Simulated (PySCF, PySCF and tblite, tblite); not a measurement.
**C₆H₉FO₂: conformers and averaged spectra**

Aim: find the conformers of C₆H₉FO₂ (`CC[C@@]1(F)COCC1=O`), weigh them, and average their properties.

Computed with tblite 0.8.0 (tight binding) and PySCF 2.14.0 (DFT, with response routines of our own); each step states its level. Atoms count from 0 throughout.

### 1 The molecule as given

18 atoms, charge 0, multiplicity 1; geometry from: MMFF94s geometry.

Bonds of the start (Å): C0–C1 1.52, C0–H10 1.10, C0–H11 1.08, C0–H9 1.10, C1–C2 1.52, C1–H12 1.11, C1–H13 1.09, C2–C4 1.53, C2–C7 1.51, C2–F3 1.36, C4–H14 1.09, C4–H15 1.10, C4–O5 1.44, C6–C7 1.50, C6–H16 1.09, C6–H17 1.08, C7–O8 1.23, O5–C6 1.43.

### 2 GFN2-xTB relaxation, conformer 1

Job settings and geometry (Å):

```
{"job": {"xc": "GFN2-xTB", "basis": "xTB", "kind": "relax"}, "charge": 0, "multiplicity": 1}
C      1.762500     0.760500    -0.408200
C      1.283000    -0.681200    -0.437800
C     -0.144700    -0.928500     0.020100
F     -0.386800    -2.262000     0.011300
C     -0.523700    -0.364500     1.389100
O     -1.080000     0.945100     1.172500
C     -1.832000     0.896700    -0.048000
C     -1.136900    -0.176200    -0.832800
O     -1.368100    -0.416200    -2.017900
H      1.714600     1.181300     0.606900
H      1.142400     1.388400    -1.067600
H      2.786700     0.822500    -0.753100
H      1.950000    -1.279900     0.217400
H      1.419700    -1.081700    -1.446400
H     -1.286900    -0.974400     1.872400
H      0.329200    -0.290400     2.073800
H     -2.862300     0.610500     0.181000
H     -1.775700     1.856000    -0.544600
```

Command:

```
OMP_NUM_THREADS=1 python ens_run.py task.json out
```

One launch serves the whole session.

The log of the run:

```text
step      E/eV     max force
  0    -824.06831    3.850
  1    -824.12460    4.870
  2    -824.23446    0.773
  3    -824.24639    0.392
  4    -824.25929    0.203
  5    -824.26275    0.200
  6    -824.26654    0.133
  7    -824.26863    0.128
  8    -824.27028    0.088
  9    -824.27117    0.084
 10    -824.27182    0.079
 11    -824.27234    0.048
 12    -824.27282    0.044
 13    -824.27326    0.047
 14    -824.27371    0.062
 15    -824.27420    0.056
 16    -824.27470    0.058
 17    -824.27516    0.051
 18    -824.27556    0.057
 19    -824.27596    0.059
 20    -824.27636    0.052
 21    -824.27675    0.046
 22    -824.27711    0.046
 23    -824.27743    0.044
 24    -824.27773    0.043
 25    -824.27801    0.039
 26    -824.27801    0.039
 27    -824.27813    0.030
 28    -824.27831    0.074
 29    -824.27838    0.043
 30    -824.27844    0.040
 31    -824.27858    0.022
 32    -824.27863    0.023
 33    -824.27876    0.029
 34    -824.27885    0.028
 35    -824.27896    0.026
 36    -824.27908    0.030
 37    -824.27924    0.034
 38    -824.27941    0.034
 39    -824.27958    0.030
 40    -824.27975    0.034
 41    -824.27995    0.043
 42    -824.28020    0.042
 43    -824.28048    0.044
 44    -824.28075    0.038
 45    -824.28104    0.055
 46    -824.28134    0.058
 47    -824.28162    0.039
 48    -824.28185    0.031
 49    -824.28204    0.040
 50    -824.28221    0.053
 51    -824.28236    0.046
 52    -824.28246    0.024
 53    -824.28250    0.015
 54    -824.28253    0.014
 55    -824.28256    0.018
 56    -824.28260    0.020
 57    -824.28264    0.023
 58    -824.28269    0.022
 59    -824.28273    0.017
 60    -824.28277    0.014
 61    -824.28280    0.017
 62    -824.28283    0.021
 63    -824.28286    0.019
 64    -824.28288    0.011
 65    -824.28289    0.008
 66    -824.28291    0.010
 67    -824.28292    0.013
 68    -824.28293    0.010
 69    -824.28294    0.007
 70    -824.28294    0.005
 71    -824.28295    0.006
 72    -824.28295    0.004
 73    -824.28296    0.003
```

It took 0.42 s on 1 thread of Arm Neoverse V1, shared host.

The energy fell by 0.215 eV, and the atoms moved 0.11 Å (root mean square).

**GFN2-xTB relaxation, conformer 2**

Job settings and geometry (Å):

```
{"job": {"xc": "GFN2-xTB", "basis": "xTB", "kind": "relax"}, "charge": 0, "multiplicity": 1}
C      2.315600     0.464600    -0.291000
C      1.091800     0.126600     0.557800
C      0.017600    -0.618800    -0.207500
F      0.523800    -1.717900    -0.810300
C     -1.167800    -1.021100     0.678000
O     -2.067400     0.100300     0.713400
C     -2.069400     0.678100    -0.604900
C     -0.720500     0.295800    -1.155000
O     -0.303400     0.670500    -2.245400
H      2.728300    -0.430200    -0.747400
H      3.081000     0.928200     0.325400
H      2.044100     1.171900    -1.081100
H      0.696600     1.044300     1.023400
H      1.446700    -0.516500     1.387400
H     -1.706300    -1.869500     0.250600
H     -0.869900    -1.281700     1.701900
H     -2.872800     0.229100    -1.185700
H     -2.176900     1.752600    -0.520500
```

The log of the run:

```text
step      E/eV     max force
  0    -824.06292    3.476
  1    -824.13182    4.314
  2    -824.22155    0.698
  3    -824.23271    0.373
  4    -824.24417    0.174
  5    -824.24680    0.148
  6    -824.24964    0.108
  7    -824.25157    0.113
  8    -824.25342    0.100
  9    -824.25445    0.078
 10    -824.25509    0.063
 11    -824.25557    0.054
 12    -824.25605    0.054
 13    -824.25657    0.064
 14    -824.25718    0.078
 15    -824.25786    0.067
 16    -824.25855    0.075
 17    -824.25914    0.053
 18    -824.25961    0.051
 19    -824.26000    0.050
 20    -824.26035    0.046
 21    -824.26068    0.048
 22    -824.26101    0.048
 23    -824.26135    0.046
 24    -824.26165    0.048
 25    -824.26189    0.037
 26    -824.26189    0.037
 27    -824.26201    0.034
 28    -824.26223    0.078
 29    -824.26230    0.060
 30    -824.26237    0.042
 31    -824.26251    0.025
 32    -824.26257    0.026
 33    -824.26272    0.035
 34    -824.26282    0.029
 35    -824.26292    0.022
 36    -824.26301    0.022
 37    -824.26310    0.019
 38    -824.26315    0.018
 39    -824.26319    0.018
 40    -824.26322    0.016
 41    -824.26327    0.016
 42    -824.26332    0.017
 43    -824.26338    0.018
 44    -824.26345    0.023
 45    -824.26352    0.025
 46    -824.26358    0.020
 47    -824.26364    0.017
 48    -824.26369    0.019
 49    -824.26374    0.027
 50    -824.26380    0.027
 51    -824.26384    0.016
 52    -824.26386    0.010
 53    -824.26388    0.010
 54    -824.26389    0.009
 55    -824.26390    0.010
 56    -824.26392    0.014
 57    -824.26394    0.016
 58    -824.26396    0.014
 59    -824.26397    0.009
 60    -824.26399    0.009
 61    -824.26400    0.010
 62    -824.26401    0.013
 63    -824.26402    0.009
 64    -824.26403    0.006
 65    -824.26403    0.006
 66    -824.26404    0.008
 67    -824.26405    0.009
 68    -824.26405    0.008
 69    -824.26407    0.008
 70    -824.26408    0.007
 71    -824.26409    0.009
 72    -824.26410    0.009
 73    -824.26412    0.009
 74    -824.26414    0.009
 75    -824.26415    0.010
 76    -824.26417    0.010
 77    -824.26419    0.009
 78    -824.26420    0.008
 79    -824.26421    0.006
 80    -824.26422    0.005
 81    -824.26422    0.004
 82    -824.26422    0.003
```

Run time: 0.46 s. Hardware: 1 thread of Arm Neoverse V1, shared host.

Gain 0.201 eV; displacement 0.08 Å root mean square.

### 3 GFN2-xTB relaxation, conformer 3

Job settings and geometry (Å):

```
{"job": {"xc": "GFN2-xTB", "basis": "xTB", "kind": "relax"}, "charge": 0, "multiplicity": 1}
C      2.360800     0.011800     0.392200
C      0.992500     0.711700     0.424400
C      0.009400     0.138100    -0.572000
F      0.524400     0.206800    -1.836800
C     -0.491400    -1.271500    -0.281200
O     -1.610000    -1.154300     0.605900
C     -2.350700     0.004700     0.188600
C     -1.304800     0.874700    -0.454700
O     -1.514600     2.014800    -0.835500
H      2.780700     0.053500    -0.607000
H      2.276600    -1.035200     0.694700
H      3.043200     0.507300     1.080500
H      1.153000     1.772000     0.226200
H      0.595800     0.654300     1.449200
H     -0.838100    -1.752700    -1.204900
H      0.262400    -1.914500     0.177700
H     -3.111600    -0.293900    -0.528700
H     -2.786300     0.478700     1.069600
```

The log of the run:

```text
step      E/eV     max force
  0    -824.10176    3.092
  1    -824.14974    3.782
  2    -824.22146    0.519
  3    -824.23174    0.368
  4    -824.24376    0.147
  5    -824.24583    0.150
  6    -824.24890    0.088
  7    -824.25000    0.083
  8    -824.25108    0.064
  9    -824.25162    0.070
 10    -824.25205    0.044
 11    -824.25235    0.041
 12    -824.25263    0.037
 13    -824.25263    0.037
 14    -824.25276    0.034
 15    -824.25300    0.059
 16    -824.25308    0.069
 17    -824.25321    0.050
 18    -824.25357    0.036
 19    -824.25367    0.036
 20    -824.25395    0.031
 21    -824.25410    0.032
 22    -824.25424    0.034
 23    -824.25437    0.034
 24    -824.25451    0.032
 25    -824.25462    0.022
 26    -824.25470    0.021
 27    -824.25474    0.014
 28    -824.25478    0.017
 29    -824.25481    0.015
 30    -824.25487    0.021
 31    -824.25495    0.027
 32    -824.25506    0.030
 33    -824.25519    0.026
 34    -824.25531    0.024
 35    -824.25543    0.024
 36    -824.25555    0.028
 37    -824.25568    0.027
 38    -824.25579    0.029
 39    -824.25588    0.026
 40    -824.25596    0.022
 41    -824.25603    0.019
 42    -824.25609    0.020
 43    -824.25615    0.021
 44    -824.25621    0.019
 45    -824.25628    0.019
 46    -824.25634    0.016
 47    -824.25638    0.014
 48    -824.25642    0.014
 49    -824.25647    0.021
 50    -824.25654    0.027
 51    -824.25662    0.025
 52    -824.25671    0.021
 53    -824.25680    0.028
 54    -824.25689    0.027
 55    -824.25698    0.027
 56    -824.25705    0.021
 57    -824.25710    0.017
 58    -824.25714    0.013
 59    -824.25716    0.012
 60    -824.25717    0.009
 61    -824.25718    0.008
 62    -824.25719    0.006
 63    -824.25720    0.007
 64    -824.25721    0.008
 65    -824.25721    0.006
 66    -824.25722    0.005
 67    -824.25722    0.004
 68    -824.25722    0.006
 69    -824.25723    0.009
 70    -824.25724    0.009
 71    -824.25724    0.006
 72    -824.25725    0.005
 73    -824.25725    0.004
 74    -824.25725    0.005
 75    -824.25725    0.005
 76    -824.25726    0.004
 77    -824.25726    0.005
 78    -824.25726    0.005
 79    -824.25727    0.006
 80    -824.25727    0.012
 81    -824.25727    0.008
 82    -824.25728    0.005
 83    -824.25728    0.005
 84    -824.25728    0.005
 85    -824.25729    0.004
```

Wall time 0.48 s (1 thread of Arm Neoverse V1, shared host).

Relaxing gained 0.156 eV and moved the atoms by 0.09 Å on average (rms).

**GFN2-xTB relaxation, conformer 4**

Job settings and geometry (Å):

```
{"job": {"xc": "GFN2-xTB", "basis": "xTB", "kind": "relax"}, "charge": 0, "multiplicity": 1}
C      2.383500    -0.134700    -0.446100
C      1.114100    -0.824900     0.047100
C     -0.010700     0.134800     0.355100
F      0.370400     1.005300     1.327800
C     -0.504600     0.938500    -0.840800
O     -1.881700     1.287500    -0.598200
C     -2.475300     0.188800     0.100300
C     -1.302000    -0.540600     0.710000
O     -1.406900    -1.558600     1.394500
H      3.174600    -0.862200    -0.582900
H      2.719100     0.616600     0.270700
H      2.195900     0.360300    -1.403300
H      1.368300    -1.370400     0.985900
H      0.808100    -1.583200    -0.678400
H      0.061600     1.873100    -0.984600
H     -0.477900     0.359600    -1.764800
H     -3.144400     0.574100     0.878200
H     -3.001000    -0.457800    -0.611500
```

The log of the run:

```text
step      E/eV     max force
  0    -824.01436    3.849
  1    -824.07498    4.740
  2    -824.18379    0.691
  3    -824.19353    0.343
  4    -824.20391    0.216
  5    -824.20715    0.188
  6    -824.20993    0.114
  7    -824.21146    0.110
  8    -824.21273    0.095
  9    -824.21341    0.058
 10    -824.21390    0.068
 11    -824.21438    0.059
 12    -824.21490    0.064
 13    -824.21534    0.047
 14    -824.21571    0.048
 15    -824.21610    0.056
 16    -824.21661    0.063
 17    -824.21723    0.071
 18    -824.21788    0.065
 19    -824.21851    0.071
 20    -824.21911    0.072
 21    -824.21969    0.063
 22    -824.22019    0.057
 23    -824.22056    0.042
 24    -824.22081    0.032
 25    -824.22081    0.032
 26    -824.22090    0.029
 27    -824.22104    0.025
 28    -824.22111    0.024
 29    -824.22122    0.032
 30    -824.22133    0.030
 31    -824.22146    0.028
 32    -824.22159    0.029
 33    -824.22170    0.023
 34    -824.22181    0.023
 35    -824.22190    0.022
 36    -824.22196    0.016
 37    -824.22201    0.015
 38    -824.22205    0.017
 39    -824.22211    0.026
 40    -824.22217    0.025
 41    -824.22225    0.022
 42    -824.22233    0.028
 43    -824.22243    0.030
 44    -824.22260    0.044
 45    -824.22283    0.050
 46    -824.22309    0.046
 47    -824.22333    0.037
 48    -824.22356    0.037
 49    -824.22382    0.047
 50    -824.22403    0.043
 51    -824.22413    0.021
 52    -824.22418    0.015
 53    -824.22421    0.014
 54    -824.22424    0.015
 55    -824.22427    0.011
 56    -824.22428    0.010
 57    -824.22429    0.009
 58    -824.22431    0.011
 59    -824.22432    0.011
 60    -824.22434    0.010
 61    -824.22436    0.011
 62    -824.22439    0.013
 63    -824.22442    0.016
 64    -824.22447    0.020
 65    -824.22451    0.019
 66    -824.22455    0.014
 67    -824.22459    0.013
 68    -824.22462    0.013
 69    -824.22464    0.013
 70    -824.22465    0.009
 71    -824.22466    0.006
 72    -824.22466    0.005
 73    -824.22467    0.006
 74    -824.22467    0.005
 75    -824.22468    0.005
 76    -824.22468    0.005
 77    -824.22468    0.005
 78    -824.22469    0.005
 79    -824.22469    0.004
```

It took 0.45 s on 1 thread of Arm Neoverse V1, shared host.

Gain 0.210 eV; displacement 0.11 Å root mean square.

### 4 GFN2-xTB relaxation, conformer 5

Job settings and geometry (Å):

```
{"job": {"xc": "GFN2-xTB", "basis": "xTB", "kind": "relax"}, "charge": 0, "multiplicity": 1}
C     -1.996100     0.291900     0.451500
C     -1.335500    -0.022500    -0.883400
C      0.199600    -0.126300    -0.837800
F      0.612000    -0.364100    -2.128200
C      0.926800     1.103600    -0.319900
O      2.208800     0.649800     0.134200
C      2.021200    -0.641800     0.725500
C      0.753700    -1.141900     0.109800
O      0.258400    -2.247200     0.341300
H     -3.096900     0.253900     0.338800
H     -1.755200     1.298700     0.797800
H     -1.732200    -0.425300     1.232700
H     -1.628600     0.729300    -1.603600
H     -1.728600    -0.978400    -1.248900
H      1.085900     1.856600    -1.112000
H      0.431400     1.589100     0.533500
H      2.868800    -1.281500     0.480300
H      1.897900    -0.537700     1.809000
```

The log of the run:

```text
step      E/eV     max force
  0    -824.00257    4.050
  1    -824.04409    5.047
  2    -824.16551    0.673
  3    -824.17563    0.336
  4    -824.18699    0.181
  5    -824.19043    0.203
  6    -824.19423    0.126
  7    -824.19585    0.090
  8    -824.19717    0.082
  9    -824.19788    0.062
 10    -824.19845    0.073
 11    -824.19893    0.063
 12    -824.19938    0.047
 13    -824.19975    0.045
 14    -824.20008    0.048
 15    -824.20044    0.046
 16    -824.20088    0.050
 17    -824.20139    0.062
 18    -824.20194    0.065
 19    -824.20253    0.076
 20    -824.20321    0.073
 21    -824.20395    0.065
 22    -824.20466    0.080
 23    -824.20526    0.073
 24    -824.20577    0.057
 25    -824.20621    0.050
 26    -824.20657    0.037
 27    -824.20657    0.037
 28    -824.20669    0.024
 29    -824.20684    0.065
 30    -824.20691    0.037
 31    -824.20699    0.046
 32    -824.20720    0.041
 33    -824.20728    0.026
 34    -824.20743    0.034
 35    -824.20754    0.040
 36    -824.20764    0.025
 37    -824.20774    0.028
 38    -824.20789    0.035
 39    -824.20808    0.051
 40    -824.20828    0.048
 41    -824.20846    0.035
 42    -824.20865    0.033
 43    -824.20887    0.053
 44    -824.20914    0.070
 45    -824.20940    0.062
 46    -824.20965    0.038
 47    -824.20993    0.061
 48    -824.21024    0.064
 49    -824.21050    0.053
 50    -824.21069    0.034
 51    -824.21088    0.053
 52    -824.21114    0.081
 53    -824.21147    0.079
 54    -824.21182    0.069
 55    -824.21212    0.045
 56    -824.21241    0.081
 57    -824.21279    0.110
 58    -824.21327    0.097
 59    -824.21376    0.052
 60    -824.21415    0.043
 61    -824.21449    0.066
 62    -824.21481    0.079
 63    -824.21506    0.053
 64    -824.21520    0.023
 65    -824.21530    0.026
 66    -824.21537    0.043
 67    -824.21546    0.037
 68    -824.21554    0.021
 69    -824.21563    0.023
 70    -824.21568    0.023
 71    -824.21576    0.020
 72    -824.21582    0.017
 73    -824.21588    0.020
 74    -824.21595    0.027
 75    -824.21604    0.029
 76    -824.21616    0.029
 77    -824.21629    0.034
 78    -824.21644    0.037
 79    -824.21663    0.050
 80    -824.21682    0.045
 81    -824.21698    0.024
 82    -824.21708    0.019
 83    -824.21714    0.026
 84    -824.21719    0.025
 85    -824.21724    0.017
 86    -824.21728    0.012
 87    -824.21730    0.013
 88    -824.21733    0.026
 89    -824.21735    0.015
 90    -824.21737    0.007
 91    -824.21738    0.008
 92    -824.21739    0.012
 93    -824.21741    0.010
 94    -824.21743    0.011
 95    -824.21745    0.011
 96    -824.21747    0.009
 97    -824.21748    0.010
 98    -824.21750    0.008
 99    -824.21751    0.007
100    -824.21752    0.010
101    -824.21753    0.011
102    -824.21754    0.007
103    -824.21755    0.006
104    -824.21755    0.005
105    -824.21756    0.006
106    -824.21756    0.004
107    -824.21756    0.005
108    -824.21757    0.008
109    -824.21757    0.011
110    -824.21758    0.014
111    -824.21760    0.014
112    -824.21761    0.011
113    -824.21763    0.012
114    -824.21765    0.014
115    -824.21767    0.012
116    -824.21769    0.012
117    -824.21771    0.007
118    -824.21771    0.007
119    -824.21772    0.005
120    -824.21773    0.006
121    -824.21773    0.005
122    -824.21773    0.004
```

It took 0.7 s on 1 thread of Arm Neoverse V1, shared host.

The energy fell by 0.215 eV, and the atoms moved 0.24 Å (root mean square).

GFN2-xTB relaxation, conformer 6:

Job settings and geometry (Å):

```
{"job": {"xc": "GFN2-xTB", "basis": "xTB", "kind": "relax"}, "charge": 0, "multiplicity": 1}
C     -2.318600     0.543800     0.448200
C     -1.288200     0.048000    -0.549100
C      0.012000    -0.424100     0.137400
F     -0.299400    -1.295000     1.121300
C      0.952300    -1.102800    -0.837700
O      2.274100    -0.976700    -0.305100
C      2.356400     0.309700     0.334600
C      0.927300     0.675100     0.611200
O      0.580500     1.712400     1.147500
H     -3.248800     0.818700    -0.078000
H     -1.983100     1.429900     0.987300
H     -2.585000    -0.229200     1.183100
H     -1.076800     0.835900    -1.258700
H     -1.719300    -0.797900    -1.092200
H      0.725200    -2.156000    -0.964300
H      0.949200    -0.619800    -1.818700
H      2.923900     0.215000     1.269100
H      2.809400     1.019300    -0.347600
```

The log of the run:

```text
step      E/eV     max force
  0    -823.99937    2.945
  1    -824.08084    3.481
  2    -824.14555    0.699
  3    -824.15691    0.372
  4    -824.16645    0.178
  5    -824.16978    0.167
  6    -824.17303    0.146
  7    -824.17511    0.090
  8    -824.17671    0.090
  9    -824.17770    0.081
 10    -824.17855    0.087
 11    -824.17939    0.066
 12    -824.18024    0.078
 13    -824.18099    0.066
 14    -824.18165    0.063
 15    -824.18234    0.067
 16    -824.18316    0.083
 17    -824.18410    0.092
 18    -824.18502    0.070
 19    -824.18581    0.077
 20    -824.18648    0.071
 21    -824.18709    0.070
 22    -824.18763    0.062
 23    -824.18807    0.049
 24    -824.18841    0.044
 25    -824.18869    0.045
 26    -824.18894    0.037
 27    -824.18894    0.037
 28    -824.18905    0.027
 29    -824.18930    0.074
 30    -824.18941    0.070
 31    -824.18956    0.065
 32    -824.19003    0.033
 33    -824.19015    0.034
 34    -824.19050    0.042
 35    -824.19065    0.032
 36    -824.19082    0.032
 37    -824.19098    0.038
 38    -824.19116    0.031
 39    -824.19131    0.029
 40    -824.19144    0.027
 41    -824.19160    0.031
 42    -824.19180    0.041
 43    -824.19203    0.044
 44    -824.19226    0.046
 45    -824.19251    0.042
 46    -824.19282    0.039
 47    -824.19317    0.055
 48    -824.19354    0.049
 49    -824.19392    0.044
 50    -824.19435    0.062
 51    -824.19488    0.081
 52    -824.19544    0.077
 53    -824.19590    0.053
 54    -824.19618    0.036
 55    -824.19636    0.041
 56    -824.19648    0.038
 57    -824.19658    0.025
 58    -824.19670    0.023
 59    -824.19684    0.041
 60    -824.19698    0.035
 61    -824.19710    0.052
 62    -824.19722    0.043
 63    -824.19734    0.036
 64    -824.19747    0.036
 65    -824.19754    0.029
 66    -824.19760    0.017
 67    -824.19765    0.023
 68    -824.19771    0.028
 69    -824.19777    0.029
 70    -824.19782    0.022
 71    -824.19788    0.021
 72    -824.19795    0.021
 73    -824.19802    0.028
 74    -824.19808    0.030
 75    -824.19813    0.023
 76    -824.19817    0.014
 77    -824.19819    0.012
 78    -824.19822    0.013
 79    -824.19823    0.011
 80    -824.19824    0.008
 81    -824.19825    0.007
 82    -824.19826    0.006
 83    -824.19826    0.007
 84    -824.19827    0.009
 85    -824.19828    0.008
 86    -824.19829    0.007
 87    -824.19830    0.009
 88    -824.19831    0.010
 89    -824.19833    0.015
 90    -824.19834    0.009
 91    -824.19835    0.007
 92    -824.19836    0.008
 93    -824.19837    0.008
 94    -824.19839    0.011
 95    -824.19840    0.009
 96    -824.19841    0.006
 97    -824.19842    0.005
 98    -824.19842    0.004
```

It took 0.6 s on 1 thread of Arm Neoverse V1, shared host.

The energy fell by 0.199 eV, and the atoms moved 0.18 Å (root mean square).

[end of part 1 of 4]
